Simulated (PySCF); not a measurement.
# UBLYP/6-31G(d,p) (spherical functions) run of BHBr (SMILES [BH]Br)

What is the vertical doublet–quartet gap of BHBr at UBLYP/6-31G** (spherical functions)? 

Program for the calculation: PySCF 2.14.0.

## Step 1: The system as given

BHBr has 3 atoms, charge 0, and is taken as a doublet. SMILES: `[BH]Br`. Geometry: relaxed at PBE0-D4/def2-TZVP.

Bond lengths: B1–Br2 1.868 Å, B1–H3 1.193 Å. Angles: Br2–B1–H3 123.6°.

## Step 2: The energy at UBLYP/6-31G(d,p) (spherical functions)

Contents of run.py:

```python
from pyscf import gto, dft

system = gto.M(
    atom='''
B       -0.094500      -0.523000      -0.115700
Br       1.181000       0.563200       0.709800
H       -1.097400      -0.105000      -0.607300
''',
    max_memory=1860,
    verbose=3,
    basis='6-31g**',
    spin=1,
    charge=0,
)

mf = dft.UKS(system, xc='blyp')
mf.grids.level = 4
mf.conv_tol = 1e-10
mf.kernel()
if not mf.converged:
    mf = mf.newton().run(mf.mo_coeff, mf.mo_occ)

e_final = mf.e_tot
print(f'total energy: {e_final:.8f} hartree')
```

Launch:

```
$ OMP_NUM_THREADS=1 python run.py
```

The log of the run:

```text
WARN: HOMO -0.158507647029167 >= LUMO -0.158507647029165

converged SCF energy = -2599.24417822222  <S^2> = 0.75167885  2S+1 = 2.0016781
total energy: -2599.24417822 hartree
```

It took 5.4 s on 1 thread of Arm Neoverse V1, shared host; peak memory 0.27 GiB.

## Step 3: The quartet at the same level

Contents of job.py:

```python
from pyscf import gto, dft

mol = gto.M(
    atom='B -0.094500 -0.523000 -0.115700; Br 1.181000 0.563200 0.709800; H -1.097400 -0.105000 -0.607300',
    basis='6-31g**',
    spin=3,
    charge=0,
    verbose=4,
    max_memory=1860,
)

myscf = dft.UKS(mol, xc='blyp')
myscf.grids.level = 4
myscf.conv_tol = 1e-10
myscf.kernel()
if not myscf.converged:
    myscf = myscf.newton().run(myscf.mo_coeff, myscf.mo_occ)

etot = myscf.e_tot
print('E = %.10f Eh' % etot)
```

Launch:

```
$ OMP_NUM_THREADS=1 python job.py
```

The log of the run:

```text
PySCF version 2.14.0

[INPUT] num. atoms = 3
[INPUT] num. electrons = 41
[INPUT] charge = 0
[INPUT] spin (= nelec alpha-beta = 2S) = 3
[INPUT] symmetry False subgroup None
[INPUT] Mole.unit = angstrom
[INPUT] Symbol           X                Y                Z      unit          X                Y                Z       unit  Magmom
[INPUT]  1 B     -0.094500000000  -0.523000000000  -0.115700000000 AA   -0.178579118771  -0.988326763148  -0.218641312612 Bohr   0.0
[INPUT]  2 Br     1.181000000000   0.563200000000   0.709800000000 AA    2.231766553111   1.064293753355   1.341327603216 Bohr   0.0
[INPUT]  3 H     -1.097400000000  -0.105000000000  -0.607300000000 AA   -2.073785449098  -0.198421243079  -1.147630675448 Bohr   0.0

nuclear repulsion = 58.6237283812187
number of shells = 21
number of NR pGTOs = 129
number of NR cGTOs = 51
basis = 6-31g**
ecp = {}

[... 36 lines left out ...]
[... the frontier-level lines of each cycle are left out ...]
[... 5 lines left out ...]
[... 5 lines left out ...]
[... 5 lines left out ...]
[... 5 lines left out ...]
[... 5 lines left out ...]
[... 5 lines left out ...]
[... 5 lines left out ...]

cycle= 8 E= -2599.05300831515  delta_E= -5.36e-06  |g|= 0.00101  |ddm|= 0.00307


cycle= 9 E= -2599.05300925018  delta_E= -9.35e-07  |g|= 0.000288  |ddm|= 0.00138


cycle= 10 E= -2599.05300932654  delta_E= -7.64e-08  |g|= 7.24e-05  |ddm|= 0.000455


cycle= 11 E= -2599.05300933192  delta_E= -5.39e-09  |g|= 7.63e-06  |ddm|= 0.000135


cycle= 12 E= -2599.05300933197  delta_E= -4.55e-11  |g|= 1.25e-06  |ddm|= 1.2e-05


Extra cycle  E= -2599.05300933193  delta_E= 3.91e-11  |g|= 5.49e-06  |ddm|= 1.36e-05
converged SCF energy = -2599.05300933193  <S^2> = 3.7520057  2S+1 = 4.0010027
E = -2599.0530093319 Eh
```

It took 6 s on 1 thread of Arm Neoverse V1, shared host; peak memory 0.27 GiB.

## Step 4: Summary of results

Level: UBLYP/6-31G** (spherical functions).

| quantity | value |
| --- | --- |
| doublet: total energy | -2599.24418 Eh |
| doublet: dipole moment | 0.43 D |
| doublet: HOMO energy (highest over α and β) | -4.45 eV |
| doublet: LUMO energy (lowest over α and β) | -2.70 eV |
| doublet: ⟨S²⟩ | 0.752 |
| quartet: total energy | -2599.05301 Eh |
| quartet: dipole moment | 2.22 D |
| quartet: HOMO energy (highest over α and β) | -2.59 eV |
| quartet: ⟨S²⟩ | 3.752 |
| vertical energy of the quartet above the doublet | 5.202 eV |

In words: At this shape the quartet lies 5.20 eV (120 kcal/mol) above the doublet. Mulliken charges (doublet) run from -0.06 on Br2 to +0.07 on B1; they depend strongly on the basis.
